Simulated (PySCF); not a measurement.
# C4H4N4Ti (+2): ligand-field states

What do calculations give for the ligand-field states of C4H4N4Ti (+2)?

Programs: PySCF 2.14.0, with routines of our own; each step states its level. All values are computed. Atoms count from 0.

### 1 The starting structure

13 atoms, charge 2, states of the metal's open shell are computed; geometry from: model geometry, bond lengths from ionic radii.

### 2 Ligand-field states: state-averaged CASSCF

Job settings and geometry (Å):

```
{"job": {"kind": "lf", "basis": {"metal": "x2c-TZVPall", "ligand": "x2c-SVPall"}, "nevpt": true}, "charge": 2, "metal": "Ti", "open_shell": "d2"}
Ti     0.000000     0.000000     0.000000
N      1.247076     1.247076     1.247077
C      1.911029     1.911029     1.911030
H      2.534567     2.534567     2.534568
N     -1.247076    -1.247076     1.247077
C     -1.911029    -1.911029     1.911030
H     -2.534567    -2.534567     2.534568
N     -1.247076     1.247076    -1.247077
C     -1.911029     1.911029    -1.911030
H     -2.534567     2.534567    -2.534568
N      1.247076    -1.247076    -1.247077
C      1.911029    -1.911029    -1.911030
H      2.534567    -2.534567    -2.534568
```

Level: state-averaged CASSCF of the metal d shell, SC-NEVPT2 on the averaged canonical orbitals, state-interaction spin-orbit coupling.

On the command line:

```
OMP_NUM_THREADS=1 python lf_run.py task.json out
```

One launch serves the whole session: the jobs run in the order shown.

Standard output:

```text
basis functions 180, electrons 76, active (2e, 5o)
stage 1: DIIS on the effective Fock matrix, level shift 0.30
cycle   1  E = -1222.8825344021  dE = -1.223e+03  max|g| = 7.078e-01
cycle   2  E = -1223.6149031176  dE = -7.324e-01  max|g| = 2.772e-01
cycle   3  E = -1223.7239881220  dE = -1.091e-01  max|g| = 1.097e-01
cycle   4  E = -1223.7497637162  dE = -2.578e-02  max|g| = 5.289e-02
cycle   5  E = -1223.7552864309  dE = -5.523e-03  max|g| = 2.714e-02
cycle   6  E = -1223.7570961050  dE = -1.810e-03  max|g| = 1.238e-02
cycle   7  E = -1223.7576255026  dE = -5.294e-04  max|g| = 5.265e-03
cycle   8  E = -1223.7577315625  dE = -1.061e-04  max|g| = 2.825e-03
cycle   9  E = -1223.7577562415  dE = -2.468e-05  max|g| = 1.493e-03
cycle  10  E = -1223.7577615994  dE = -5.358e-06  max|g| = 7.440e-04
cycle  11  E = -1223.7577627908  dE = -1.191e-06  max|g| = 3.506e-04
cycle  12  E = -1223.7577630437  dE = -2.529e-07  max|g| = 2.121e-04
cycle  13  E = -1223.7577630989  dE = -5.521e-08  max|g| = 9.809e-05
cycle  14  E = -1223.7577631109  dE = -1.199e-08  max|g| = 6.175e-05
cycle  15  E = -1223.7577631143  dE = -3.393e-09  max|g| = 3.284e-05
cycle  16  E = -1223.7577631152  dE = -8.654e-10  max|g| = 1.986e-05
cycle  17  E = -1223.7577631154  dE = -2.478e-10  max|g| = 1.159e-05
cycle  18  E = -1223.7577631155  dE = -7.412e-11  max|g| = 6.962e-06
converged average energy = -1223.7577631155

 mult deg   label        CASSCF/cm-1   NEVPT2/cm-1
   3   1   3A2                 0.0           0.0
   3   3   3T2              5701.3        5916.5
   1   2   1E              11319.4        9352.7
   3   3   3T1              9614.1        9777.2
   1   3   1T2             16931.6       15154.0
   1   1   1A1             18445.8       16166.0
   3   3   3T1             18414.1       16471.8
   1   3   1T1             20358.9       18486.8
   1   2   1E              23492.1       21895.7
   1   3   1T2             25375.8       23636.6
   1   1   1A1             45210.7       37570.7

spin-orbit levels / cm-1
      0.00  x3  3A2 1.00
   5877.43  x1  3T2 1.00
   5899.64  x3  3T2 1.00
   5930.14  x2  3T2 1.00
   5940.74  x3  3T2 1.00
   9327.84  x2  1E 0.92 3T1 0.08
   9712.98  x3  3T1 1.00
   9750.75  x2  3T1 0.92 1E 0.08
   9854.57  x3  3T1 1.00
   9921.45  x1  3T1 1.00
  15144.01  x3  1T2 0.99
  16165.88  x1  1A1 0.97 3T1 0.03
  16383.57  x1  3T1 0.97 1A1 0.03
  16427.75  x3  3T1 1.00
  16527.41  x2  3T1 1.00
  16542.29  x3  3T1 0.99
  18493.05  x1  1T1 1.00
  18493.06  x2  1T1 1.00
  21902.51  x1  1E 1.00
  21902.53  x1  1E 1.00
  23642.86  x2  1T2 1.00
  23642.87  x1  1T2 1.00
  37578.59  x1  1A1 1.00
```

Wall time 9.7 s (1 thread of Intel Xeon 6975P-C, shared host); peak memory 0.44 GiB.

Key values:

| quantity | value |
| --- | --- |
| spin-orbit constant ζ | 106 cm⁻¹ |

Powder susceptibility:

| T (K) | χT (cm³ K/mol) | μ(eff) |
| --- | --- | --- |
| 2 | 0.935 | 2.73 |
| 5 | 0.936 | 2.74 |
| 10 | 0.938 | 2.74 |
| 20 | 0.941 | 2.74 |
| 30 | 0.944 | 2.75 |
| 50 | 0.950 | 2.75 |
| 75 | 0.957 | 2.77 |
| 100 | 0.964 | 2.78 |
| 150 | 0.979 | 2.80 |
| 200 | 0.993 | 2.82 |
| 250 | 1.008 | 2.84 |
| 300 | 1.022 | 2.86 |

### 3 Ligand-field states: state-averaged CASSCF (angle to the S4 axis at 45°)

Job settings and geometry (Å):

```
{"job": {"kind": "lf", "basis": {"metal": "x2c-TZVPall", "ligand": "x2c-SVPall"}, "nevpt": true, "reuse": true}, "charge": 2, "metal": "Ti", "open_shell": "d2"}
Ti     0.000000     0.000000     0.000000
N      1.080000     1.080000     1.527351
C      1.655000     1.655000     2.340523
H      2.195000     2.195000     3.104199
N     -1.080000    -1.080000     1.527351
C     -1.655000    -1.655000     2.340523
H     -2.195000    -2.195000     3.104199
N     -1.080000     1.080000    -1.527351
C     -1.655000     1.655000    -2.340523
H     -2.195000     2.195000    -3.104199
N      1.080000    -1.080000    -1.527351
C      1.655000    -1.655000    -2.340523
H      2.195000    -2.195000    -3.104199
```

Method: state-averaged CASSCF of the metal d shell, SC-NEVPT2 on the averaged canonical orbitals, state-interaction spin-orbit coupling.

Standard output:

```text
basis functions 180, electrons 76, active (2e, 5o)
start from the orbitals of the previous structure
stage 1: DIIS on the effective Fock matrix, level shift 0.30
cycle   1  E = -1215.3532834121  dE = -1.215e+03  max|g| = 2.581e+00
cycle   2  E = -1222.8807766745  dE = -7.527e+00  max|g| = 9.213e-01
cycle   3  E = -1223.6247165994  dE = -7.439e-01  max|g| = 3.409e-01
cycle   4  E = -1223.7287700100  dE = -1.041e-01  max|g| = 1.065e-01
cycle   5  E = -1223.7477078929  dE = -1.894e-02  max|g| = 3.844e-02
cycle   6  E = -1223.7518817358  dE = -4.174e-03  max|g| = 2.261e-02
cycle   7  E = -1223.7529396324  dE = -1.058e-03  max|g| = 1.239e-02
cycle   8  E = -1223.7532368048  dE = -2.972e-04  max|g| = 6.697e-03
cycle   9  E = -1223.7533182120  dE = -8.141e-05  max|g| = 3.355e-03
cycle  10  E = -1223.7533441100  dE = -2.590e-05  max|g| = 1.606e-03
cycle  11  E = -1223.7533530862  dE = -8.976e-06  max|g| = 9.736e-04
cycle  12  E = -1223.7533563290  dE = -3.243e-06  max|g| = 6.118e-04
cycle  13  E = -1223.7533575824  dE = -1.253e-06  max|g| = 3.691e-04
cycle  14  E = -1223.7533580258  dE = -4.434e-07  max|g| = 2.037e-04
cycle  15  E = -1223.7533581521  dE = -1.263e-07  max|g| = 1.086e-04
cycle  16  E = -1223.7533581872  dE = -3.506e-08  max|g| = 5.430e-05
cycle  17  E = -1223.7533581963  dE = -9.174e-09  max|g| = 2.380e-05
cycle  18  E = -1223.7533581984  dE = -2.023e-09  max|g| = 1.212e-05
cycle  19  E = -1223.7533581988  dE = -4.513e-10  max|g| = 5.337e-06
converged average energy = -1223.7533581988

 mult deg   label        CASSCF/cm-1   NEVPT2/cm-1
   3   1   3B1                 0.0           0.0
   3   1   3B2              2961.2        3013.6
   3   2   3E               6661.4        7148.0
   3   1   3A2              8257.0        8081.0
   1   1   1A1             10306.6        8631.7
   3   2   3E               8824.2        9282.3
   1   1   1B1             11983.4        9840.4
   1   1   1B2             14943.9       12834.5
   1   1   1A2             16427.8       15017.3
   1   1   1A1             16617.1       15022.2
   1   2   1E              17224.6       15798.4
   3   2   3E              18877.5       16750.2
   3   1   3A2             18595.2       17568.1
   1   1   1A1             21510.7       19304.6
   1   2   1E              21884.3       20010.8
   1   2   1E              23916.9       22276.8
   1   1   1B1             26121.8       24661.9
   1   1   1B2             27839.6       26218.4
   1   1   1A1             45493.3       38141.1

spin-orbit levels / cm-1
      0.00  x2  3B1 1.00
      2.15  x1  3B1 1.00
   3014.74  x1  3B2 1.00
   3021.68  x2  3B2 1.00
   7095.63  x1  3E 1.00
   7100.84  x1  3E 1.00
   7149.37  x2  3E 0.99
   7173.04  x1  3E 0.97
   7198.91  x1  3E 1.00
   8062.49  x1  3A2 0.92 1A1 0.04
   8088.03  x2  3A2 0.99
   8672.20  x1  1A1 0.94 3A2 0.05
   9242.13  x1  3E 0.98
   9246.34  x1  3E 1.00
   9293.78  x2  3E 1.00
   9338.73  x1  3E 1.00
   9351.03  x1  3E 0.99
   9858.08  x1  1B1 0.98
  12839.94  x1  1B2 1.00
  15025.34  x1  1A2 1.00
  15029.52  x1  1A1 1.00
  15788.93  x2  1E 0.99
  16699.02  x1  3E 0.99
  16704.88  x1  3E 1.00
  16763.12  x2  3E 0.99
  16810.39  x1  3E 1.00
  16812.44  x1  3E 1.00
  17580.87  x1  3A2 0.99
  17586.02  x2  3A2 0.99
  19312.94  x1  1A1 1.00
```

It took 8.4 s on 1 thread of Intel Xeon 6975P-C, shared host; peak memory 0.45 GiB.

In short:

| quantity | value |
| --- | --- |
| spin-orbit constant ζ | 106 cm⁻¹ |

Powder susceptibility:

| T (K) | χT (cm³ K/mol) | μ(eff) |
| --- | --- | --- |
| 2 | 0.829 | 2.58 |
| 20 | 0.925 | 2.72 |
| 100 | 0.956 | 2.77 |
| 300 | 1.028 | 2.87 |

### 4 Ligand-field states: state-averaged CASSCF (angle to the S4 axis at 50°)

Job settings and geometry (Å):

```
{"job": {"kind": "lf", "basis": {"metal": "x2c-TZVPall", "ligand": "x2c-SVPall"}, "nevpt": true, "reuse": true}, "charge": 2, "metal": "Ti", "open_shell": "d2"}
Ti     0.000000     0.000000     0.000000
N      1.170018     1.170018     1.388421
C      1.792945     1.792945     2.127627
H      2.377954     2.377954     2.821838
N     -1.170018    -1.170018     1.388421
C     -1.792945    -1.792945     2.127627
H     -2.377954    -2.377954     2.821838
N     -1.170018     1.170018    -1.388421
C     -1.792945     1.792945    -2.127627
H     -2.377954     2.377954    -2.821838
N      1.170018    -1.170018    -1.388421
C      1.792945    -1.792945    -2.127627
H      2.377954    -2.377954    -2.821838
```

With the program's defaults for keys left out, this is: state-averaged CASSCF of the metal d shell, SC-NEVPT2 on the averaged canonical orbitals, state-interaction spin-orbit coupling.

Standard output:

```text
basis functions 180, electrons 76, active (2e, 5o)
start from the orbitals of the previous structure
stage 1: DIIS on the effective Fock matrix, level shift 0.30
cycle   1  E = -1220.2411928327  dE = -1.220e+03  max|g| = 2.018e+00
cycle   2  E = -1223.3975924544  dE = -3.156e+00  max|g| = 6.175e-01
cycle   3  E = -1223.7059754253  dE = -3.084e-01  max|g| = 2.272e-01
cycle   4  E = -1223.7487200652  dE = -4.274e-02  max|g| = 7.045e-02
cycle   5  E = -1223.7553104423  dE = -6.590e-03  max|g| = 3.131e-02
cycle   6  E = -1223.7565528489  dE = -1.242e-03  max|g| = 1.286e-02
cycle   7  E = -1223.7568278592  dE = -2.750e-04  max|g| = 5.972e-03
cycle   8  E = -1223.7568987180  dE = -7.086e-05  max|g| = 3.121e-03
cycle   9  E = -1223.7569160028  dE = -1.728e-05  max|g| = 1.584e-03
cycle  10  E = -1223.7569199726  dE = -3.970e-06  max|g| = 7.599e-04
cycle  11  E = -1223.7569209898  dE = -1.017e-06  max|g| = 3.394e-04
cycle  12  E = -1223.7569212525  dE = -2.627e-07  max|g| = 1.647e-04
cycle  13  E = -1223.7569213286  dE = -7.606e-08  max|g| = 1.048e-04
cycle  14  E = -1223.7569213585  dE = -2.991e-08  max|g| = 6.385e-05
cycle  15  E = -1223.7569213694  dE = -1.094e-08  max|g| = 3.742e-05
cycle  16  E = -1223.7569213732  dE = -3.801e-09  max|g| = 1.985e-05
cycle  17  E = -1223.7569213745  dE = -1.272e-09  max|g| = 1.005e-05
cycle  18  E = -1223.7569213748  dE = -3.554e-10  max|g| = 5.064e-06
converged average energy = -1223.7569213748

 mult deg   label        CASSCF/cm-1   NEVPT2/cm-1
   3   1   3B1                 0.0           0.0
   3   1   3B2              4246.3        4370.3
   3   2   3E               6337.6        6641.3
   1   1   1A1             10866.2        9023.8
   3   1   3A2              9314.8        9219.8
   1   1   1B1             11685.1        9623.3
   3   2   3E               9361.5        9662.3
   1   1   1B2             15919.1       13962.1
   1   2   1E              17260.5       15617.6
   1   1   1A1             17998.1       15916.6
   3   2   3E              18660.5       16581.1
   1   1   1A2             18354.3       16659.8
   3   1   3A2             18314.9       16826.0
   1   2   1E              21272.7       19356.5
   1   1   1A1             22138.9       20343.2
   1   2   1E              24637.6       22933.8
   1   1   1B1             24986.1       23426.8
   1   1   1B2             26772.7       25058.8
   1   1   1A1             45324.8       37769.6

spin-orbit levels / cm-1
      0.00  x2  3B1 1.00
      0.84  x1  3B1 1.00
   4369.11  x1  3B2 1.00
   4375.63  x2  3B2 1.00
   6609.28  x1  3E 1.00
   6613.98  x1  3E 1.00
   6644.70  x2  3E 1.00
   6660.46  x1  3E 0.99
   6674.37  x1  3E 1.00
   8968.70  x1  1A1 0.79 3A2 0.19
   9216.12  x2  3A2 0.97
   9274.96  x1  3A2 0.78 1A1 0.21
   9526.10  x1  3E 0.55 1B1 0.44
   9606.27  x1  3E 1.00
   9680.00  x2  3E 0.97
   9715.56  x1  1B1 0.55 3E 0.45
   9733.74  x1  3E 1.00
   9753.54  x1  3E 0.97
  13962.64  x1  1B2 1.00
  15603.52  x2  1E 0.98
  15920.66  x1  1A1 0.99
  16522.04  x1  3E 0.95 3A2 0.05
  16532.31  x1  3E 0.98
  16584.17  x2  3E 0.94 3A2 0.05
  16639.72  x1  3E 1.00
  16644.90  x1  3E 1.00
  16669.34  x1  1A2 0.98
  16847.26  x1  3A2 0.95 3E 0.05
  16854.97  x2  3A2 0.94 3E 0.05
  19363.22  x2  1E 1.00
```

Run time: 8.1 s. Hardware: 1 thread of Intel Xeon 6975P-C, shared host; peak memory 0.45 GiB.

From this job:

| quantity | value |
| --- | --- |
| spin-orbit constant ζ | 106 cm⁻¹ |

Powder susceptibility:

| T (K) | χT (cm³ K/mol) | μ(eff) |
| --- | --- | --- |
| 2 | 0.914 | 2.70 |
| 20 | 0.938 | 2.74 |
| 100 | 0.962 | 2.77 |
| 300 | 1.023 | 2.86 |

### 5 Ligand-field states: state-averaged CASSCF (angle to the S4 axis at 60°)

Job settings and geometry (Å):

```
{"job": {"kind": "lf", "basis": {"metal": "x2c-TZVPall", "ligand": "x2c-SVPall"}, "nevpt": true, "reuse": true}, "charge": 2, "metal": "Ti", "open_shell": "d2"}
Ti     0.000000     0.000000     0.000000
N      1.322724     1.322724     1.080000
C      2.026953     2.026953     1.655000
H      2.688315     2.688315     2.195000
N     -1.322724    -1.322724     1.080000
C     -2.026953    -2.026953     1.655000
H     -2.688315    -2.688315     2.195000
N     -1.322724     1.322724    -1.080000
C     -2.026953     2.026953    -1.655000
H     -2.688315     2.688315    -2.195000
N      1.322724    -1.322724    -1.080000
C      2.026953    -2.026953    -1.655000
H      2.688315    -2.688315    -2.195000
```

With the program's defaults for keys left out, this is: state-averaged CASSCF of the metal d shell, SC-NEVPT2 on the averaged canonical orbitals, state-interaction spin-orbit coupling.

Standard output:

```text
basis functions 180, electrons 76, active (2e, 5o)
start from the orbitals of the previous structure
stage 1: DIIS on the effective Fock matrix, level shift 0.30
cycle   1  E = -1215.2825939301  dE = -1.215e+03  max|g| = 2.626e+00
cycle   2  E = -1222.8605274480  dE = -7.578e+00  max|g| = 9.318e-01
cycle   3  E = -1223.6215743568  dE = -7.610e-01  max|g| = 3.484e-01
cycle   4  E = -1223.7311271344  dE = -1.096e-01  max|g| = 1.063e-01
cycle   5  E = -1223.7510189443  dE = -1.989e-02  max|g| = 4.830e-02
cycle   6  E = -1223.7554319558  dE = -4.413e-03  max|g| = 2.320e-02
cycle   7  E = -1223.7565204943  dE = -1.089e-03  max|g| = 1.316e-02
cycle   8  E = -1223.7568218514  dE = -3.014e-04  max|g| = 6.909e-03
cycle   9  E = -1223.7569016831  dE = -7.983e-05  max|g| = 3.414e-03
cycle  10  E = -1223.7569250116  dE = -2.333e-05  max|g| = 1.728e-03
cycle  11  E = -1223.7569329499  dE = -7.938e-06  max|g| = 1.036e-03
cycle  12  E = -1223.7569357107  dE = -2.761e-06  max|g| = 6.381e-04
cycle  13  E = -1223.7569367803  dE = -1.070e-06  max|g| = 3.644e-04
cycle  14  E = -1223.7569371832  dE = -4.029e-07  max|g| = 2.006e-04
cycle  15  E = -1223.7569372973  dE = -1.140e-07  max|g| = 1.042e-04
cycle  16  E = -1223.7569373299  dE = -3.262e-08  max|g| = 5.056e-05
cycle  17  E = -1223.7569373381  dE = -8.273e-09  max|g| = 2.289e-05
cycle  18  E = -1223.7569373400  dE = -1.851e-09  max|g| = 1.006e-05
cycle  19  E = -1223.7569373404  dE = -4.036e-10  max|g| = 4.811e-06
converged average energy = -1223.7569373404

 mult deg   label        CASSCF/cm-1   NEVPT2/cm-1
   3   1   3B1                 0.0           0.0
   3   2   3E               4675.8        4871.0
   3   1   3B2              7570.2        7923.9
   1   1   1B1             10824.9        8984.9
   3   1   3A2              8737.5        9132.2
   3   2   3E               9512.2        9520.5
   1   1   1A1             11700.8        9643.1
   1   2   1E              16188.7       14342.9
   1   1   1A1             18055.7       15908.6
   1   1   1B2             17826.0       16291.4
   3   2   3E              18254.5       16601.7
   3   1   3A2             19421.6       17232.1
   1   2   1E              19079.0       17290.1
   1   1   1B1             21469.4       19886.8
   1   1   1A2             22769.8       20826.8
   1   1   1B2             23823.1       22111.5
   1   1   1A1             25458.5       23695.6
   1   2   1E              26228.1       24545.5
   1   1   1A1             45512.8       38040.2

spin-orbit levels / cm-1
      0.00  x1  3B1 1.00
      0.82  x2  3B1 1.00
   4856.91  x1  3E 1.00
   4862.03  x1  3E 1.00
   4875.72  x2  3E 1.00
   4881.60  x1  3E 1.00
   4890.88  x1  3E 1.00
   7905.50  x1  3B2 0.98
   7925.04  x2  3B2 1.00
   8968.67  x1  1B1 0.92 3E 0.06
   9112.47  x1  3A2 0.94 3E 0.04
   9127.77  x2  3A2 0.97
   9456.96  x1  3E 1.00
   9501.37  x1  3E 0.93 1B1 0.06
   9542.11  x2  3E 0.97
   9578.12  x1  3E 0.64 1A1 0.29 3A2 0.06
   9597.71  x1  3E 1.00
   9698.43  x1  1A1 0.68 3E 0.32
  14342.78  x2  1E 1.00
  15914.03  x1  1A1 1.00
  16232.55  x1  1B2 0.86 3E 0.14
  16557.29  x1  3E 0.99
  16566.02  x1  3E 1.00
  16606.55  x2  3E 0.99
  16650.97  x1  3E 1.00
  16715.44  x1  3E 0.86 1B2 0.14
  17245.11  x2  3A2 0.99
  17247.84  x1  3A2 0.99
  17298.61  x2  1E 1.00
  19894.42  x1  1B1 1.00
```

Run time: 8.3 s. Hardware: 1 thread of Intel Xeon 6975P-C, shared host; peak memory 0.45 GiB.

From this job:

| quantity | value |
| --- | --- |
| spin-orbit constant ζ | 106 cm⁻¹ |

Powder susceptibility:

| T (K) | χT (cm³ K/mol) | μ(eff) |
| --- | --- | --- |
| 2 | 0.911 | 2.70 |
| 20 | 0.937 | 2.74 |
| 100 | 0.962 | 2.77 |
| 300 | 1.024 | 2.86 |

### 6 Ligand-field states: state-averaged CASSCF (angle to the S4 axis at 65°)

Job settings and geometry (Å):

```
{"job": {"kind": "lf", "basis": {"metal": "x2c-TZVPall", "ligand": "x2c-SVPall"}, "nevpt": true, "reuse": true}, "charge": 2, "metal": "Ti", "open_shell": "d2"}
Ti     0.000000     0.000000     0.000000
N      1.384250     1.384250     0.912855
C      2.121235     2.121235     1.398866
H      2.813360     2.813360     1.855294
N     -1.384250    -1.384250     0.912855
C     -2.121235    -2.121235     1.398866
H     -2.813360    -2.813360     1.855294
N     -1.384250     1.384250    -0.912855
C     -2.121235     2.121235    -1.398866
H     -2.813360     2.813360    -1.855294
N      1.384250    -1.384250    -0.912855
C      2.121235    -2.121235    -1.398866
H      2.813360    -2.813360    -1.855294
```

With the program's defaults for keys left out, this is: state-averaged CASSCF of the metal d shell, SC-NEVPT2 on the averaged canonical orbitals, state-interaction spin-orbit coupling.

Standard output:

```text
basis functions 180, electrons 76, active (2e, 5o)
start from the orbitals of the previous structure
stage 1: DIIS on the effective Fock matrix, level shift 0.30
cycle   1  E = -1220.2489884668  dE = -1.220e+03  max|g| = 1.906e+00
cycle   2  E = -1223.4015759701  dE = -3.153e+00  max|g| = 5.113e-01
cycle   3  E = -1223.7054660829  dE = -3.039e-01  max|g| = 1.900e-01
cycle   4  E = -1223.7471337102  dE = -4.167e-02  max|g| = 6.141e-02
cycle   5  E = -1223.7532780740  dE = -6.144e-03  max|g| = 2.758e-02
cycle   6  E = -1223.7544515344  dE = -1.173e-03  max|g| = 1.188e-02
cycle   7  E = -1223.7547079758  dE = -2.564e-04  max|g| = 6.442e-03
cycle   8  E = -1223.7547757903  dE = -6.781e-05  max|g| = 3.278e-03
cycle   9  E = -1223.7547918844  dE = -1.609e-05  max|g| = 1.665e-03
cycle  10  E = -1223.7547956996  dE = -3.815e-06  max|g| = 7.538e-04
cycle  11  E = -1223.7547967673  dE = -1.068e-06  max|g| = 3.266e-04
cycle  12  E = -1223.7547970644  dE = -2.972e-07  max|g| = 2.035e-04
cycle  13  E = -1223.7547971630  dE = -9.856e-08  max|g| = 1.296e-04
cycle  14  E = -1223.7547972064  dE = -4.343e-08  max|g| = 7.554e-05
cycle  15  E = -1223.7547972218  dE = -1.536e-08  max|g| = 4.331e-05
cycle  16  E = -1223.7547972269  dE = -5.073e-09  max|g| = 2.266e-05
cycle  17  E = -1223.7547972284  dE = -1.552e-09  max|g| = 1.090e-05
cycle  18  E = -1223.7547972288  dE = -4.256e-10  max|g| = 5.124e-06
converged average energy = -1223.7547972288

 mult deg   label        CASSCF/cm-1   NEVPT2/cm-1
   3   1   3B1                 0.0           0.0
   3   2   3E               3487.0        3719.5
   3   1   3A2              6964.8        7474.5
   1   1   1B1             10270.6        8571.2
   3   2   3E               9024.4        8887.3
   1   1   1A1             11938.0        9830.1
   3   1   3B2              9541.1       10087.5
   1   2   1E              15211.7       13368.7
   1   1   1A1             17194.8       15265.6
   1   2   1E              17716.9       16018.9
   1   1   1B2             17498.9       16165.6
   3   2   3E              18364.7       17123.9
   1   1   1B1             19380.6       17847.1
   3   1   3A2             21153.7       19035.2
   1   1   1B2             23441.5       21883.6
   1   1   1A2             25214.2       23348.7
   1   1   1A1             27071.2       24861.4
   1   2   1E              27085.5       25575.7
   1   1   1A1             46695.2       39807.4

spin-orbit levels / cm-1
      0.00  x1  3B1 1.00
      1.75  x2  3B1 1.00
   3710.74  x1  3E 1.00
   3716.73  x1  3E 1.00
   3726.00  x2  3E 1.00
   3728.56  x1  3E 1.00
   3737.98  x1  3E 1.00
   7480.24  x2  3A2 1.00
   7480.48  x1  3A2 0.99
   8484.72  x1  1B1 0.79 3E 0.20
   8831.34  x1  3E 1.00
   8891.00  x2  3E 0.99
   8906.95  x1  3E 0.79 1B1 0.21
   8957.32  x1  3E 0.99
   8959.29  x1  3E 1.00
   9845.51  x1  1A1 0.99
  10100.16  x2  3B2 0.99
  10110.36  x1  3B2 0.99
  13374.23  x2  1E 1.00
  15273.00  x1  1A1 1.00
  16025.09  x2  1E 1.00
  16149.45  x1  1B2 0.98
  17097.21  x1  3E 1.00
  17101.06  x1  3E 1.00
  17134.89  x2  3E 1.00
  17163.41  x1  3E 1.00
  17185.87  x1  3E 0.98
  17856.01  x1  1B1 1.00
  19044.62  x2  3A2 1.00
  19046.36  x1  3A2 1.00
```

It took 8 s on 1 thread of Intel Xeon 6975P-C, shared host; peak memory 0.45 GiB.

From this job:

| quantity | value |
| --- | --- |
| spin-orbit constant ζ | 107 cm⁻¹ |

Powder susceptibility:

| T (K) | χT (cm³ K/mol) | μ(eff) |
| --- | --- | --- |
| 2 | 0.825 | 2.57 |
| 20 | 0.923 | 2.72 |
| 100 | 0.955 | 2.76 |
| 300 | 1.029 | 2.87 |

[end of part 1 of 2]
